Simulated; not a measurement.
# SrAl2O2: from a guess to a relaxed structure

The task: take a trial cell of SrAl2O2 to zero force and stress.

Method: DFT PBE, scalar-relativistic, plane waves, PAW.

**1. Starting point**

Symmetry: P4/mmm, No. 123, tetragonal system. The conventional cell has a = 4.892 Å, b = 4.892 Å, c = 3.759 Å, α = 90.00°, β = 90.00°, γ = 90.00°. Around Sr (site symmetry 4/mmm) lie 2 O at 1.88 Å. Al (site symmetry mmm) is surrounded by 6 O at 2.45 to 3.08 Å and 4 Sr at 3.08 Å. Around O (site symmetry 4/mmm) lie 2 Sr at 1.88 Å and 4 Al at 2.45 Å. Around O (site symmetry 4/mmm) lie 8 Al at 3.08 Å and 4 Sr at 3.46 Å.

As a file:

```
Sr Al O
1.0
     4.89184    0.00000    0.00000
     0.00000    4.89184    0.00000
     0.00000    0.00000    3.75934
Sr Al O
1 2 2
Direct
  0.00000 0.00000 0.00000
  0.00000 0.50000 0.50000
  0.50000 0.00000 0.50000
  0.00000 0.00000 0.50000
  0.50000 0.50000 0.00000
```

A structure generator made this guess: random cell by space group and Wyckoff sites (P4/mmm, No. 123). The dimensions are guesses.

**2. The guess as it stands, on a coarse mesh**

The input, input.yaml:

```yaml
crystal:
  lattice:
    - [4.89183639, 0.0, 0.0]
    - [0.0, 4.89183639, 0.0]
    - [0.0, 0.0, 3.75933921]
  atoms:
    - { symbol: Sr, position: [0.0, 0.0, 0.0] }
    - { symbol: Al, position: [0.0, 0.5, 0.5] }
    - { symbol: Al, position: [0.5, 0.0, 0.5] }
    - { symbol: O, position: [0.0, 0.0, 0.5] }
    - { symbol: O, position: [0.5, 0.5, 0.0] }
basis:
  ecutwfc: 420
kpoints:
  mp_grid: { grid: [4, 4, 4] }
hamiltonian:
  xc: pbe
scf:
  occupations: { method: gaussian, width: 0.1 }
  lower_state_search: "off"
output:
  forces: true
  stress: true
  eigenvalues: true
```

Run with:

```sh
> dft run input.yaml --threads 1 --pin off --max-ram 2560MiB --backend cpu --events-out ev --progress --plain --runs-dir out
```

The program printed, cut to the lines that bear on the results:

```text
Warning: RAYON_NUM_THREADS=1 ignored (pool sized by the plan → 1); use --threads N
[...]
Pseudopotentials: kind: paw
Pseudopotential: Sr, paw, valence charge 10, recommended cutoff 420 eV (normal), Sr.paw
Pseudopotential: Al, paw, valence charge 3, recommended cutoff 420 eV (normal), Al.paw
Pseudopotential: O, paw, valence charge 6, recommended cutoff 420 eV (normal), O.paw
Functional definition: PBE
[...]
Crystal: 5 atoms, lattice volume = 89.961 Å³
Basis set: ecut = 420 eV, 1753 PW (Γ), exchange–correlation on 72×72×54 points (8 copies of the dense FFT grid, shifted against one another)
Bands: 19, of which v1, the nominal top of the filled ones, is band 14 counted from 1 (13 counted from 0)
Symmetry: 16 space group operations
[...]
Fermi energy:    6.785255 eV
[...]
--- Forces (eV/Å), atoms counted from 1 ---
  atom   1  Sr    -0.00000000     0.00000000     0.00000000
  atom   2  Al    -0.00000000     0.00000000     0.00000000
  atom   3  Al     0.00000000    -0.00000000    -0.00000000
  atom   4  O      0.00000000     0.00000000     0.00000000
  atom   5  O      0.00000000    -0.00000000    -0.00000000
[...]
--- Stress (GPa, compression-positive) ---
        0.051824       0.000000      -0.000000
        0.000000       0.051824      -0.000000
       -0.000000      -0.000000      63.019094
  P = ⅓ Tr σ = 21.0409 GPa (210.409 kbar)
--- Band table (eV; the first three rows and the last of 18) ---
  k-point 0: bands = ["-27.8277", "-13.1453", "-11.7314", "-9.9568", "-9.9568", "-9.3962", "1.0391", "1.0391", "1.1799", "3.1201", "4.4853", "4.4853", "5.2665", "6.7993", "9.5885", "9.8339", "9.8339", "10.5307", "10.5307"]
[...]
```

Wall time 3.1 s (1 thread of Intel Xeon at 2.70GHz, shared host); peak memory 0.36 GiB.

Read-out: pressure 21.0 GPa, largest force 0.00 eV/Å, gap on this mesh none (metal). A cheap, loose relaxation comes first.

**3. Spin check on a coarse mesh**

input.yaml, as its differences from that of step 2:

```diff
@@ -9,4 +9,4 @@
     - { symbol: Al, position: [0.5, 0.0, 0.5] }
-    - { symbol: O, position: [0.0, 0.0, 0.5] }
-    - { symbol: O, position: [0.5, 0.5, 0.0] }
+    - { symbol: O, position: [0.0, 0.0, 0.5], spin: 1.0 }
+    - { symbol: O, position: [0.5, 0.5, 0.0], spin: 1.0 }
 basis:
@@ -24 +24,4 @@
   eigenvalues: true
+  populations: true
+magnetization:
+  spin_polarized: true
```

Run with:

```sh
> dft run input.yaml --threads 1 --pin off --max-ram 2560MiB --backend cpu --events-out ev --progress --plain --runs-dir out
```

The program printed, cut to the lines that bear on the results:

```text
[...]
SCF converged after 17 iterations
Magnetization: 0.2515 μB (14.1258 up, 13.8742 down)
Absolute magnetization: 0.2838 μB (∫|ρ↑−ρ↓|, with the PAW one-centre terms)
Spin contamination: 0.0288 ħ² per cell (⟨S²⟩ above its minimum at these occupations)
[...]
--- Löwdin populations: 5 sites ---
  site symbol       q [e]    m [muB]
     0     Sr      8.1788     0.0582
     1     Al      2.8679    -0.0043
     2     Al      2.8679    -0.0043
     3      O      6.9795     0.2042
     4      O      6.6948     0.0041
  spilling = 0.014681 (of n_electrons = 28.000000)
```

Run time: 11 s. Hardware: 1 thread of Intel Xeon at 2.70GHz, shared host; peak memory 0.39 GiB.

Site by site:

```
atom  moment in the atom's sphere (μB)  Löwdin electrons
 Sr1                              0.05              8.18
 Al2                              0.00              2.87
 Al3                              0.00              2.87
  O4                              0.20              6.98
  O5                              0.00              6.69
```

The Löwdin counts miss 0.41 of the 28 electrons, which the atomic orbitals do not span, so they are no charges.

The same cell is solved with trial moments on O. The largest site moment that stays is 0.20 μB and the cell's total 0.25 μB. The workflow keeps spin only above 0.25 μB on a site, so the next run goes without spin.

(Continued in part 2 of 4.)
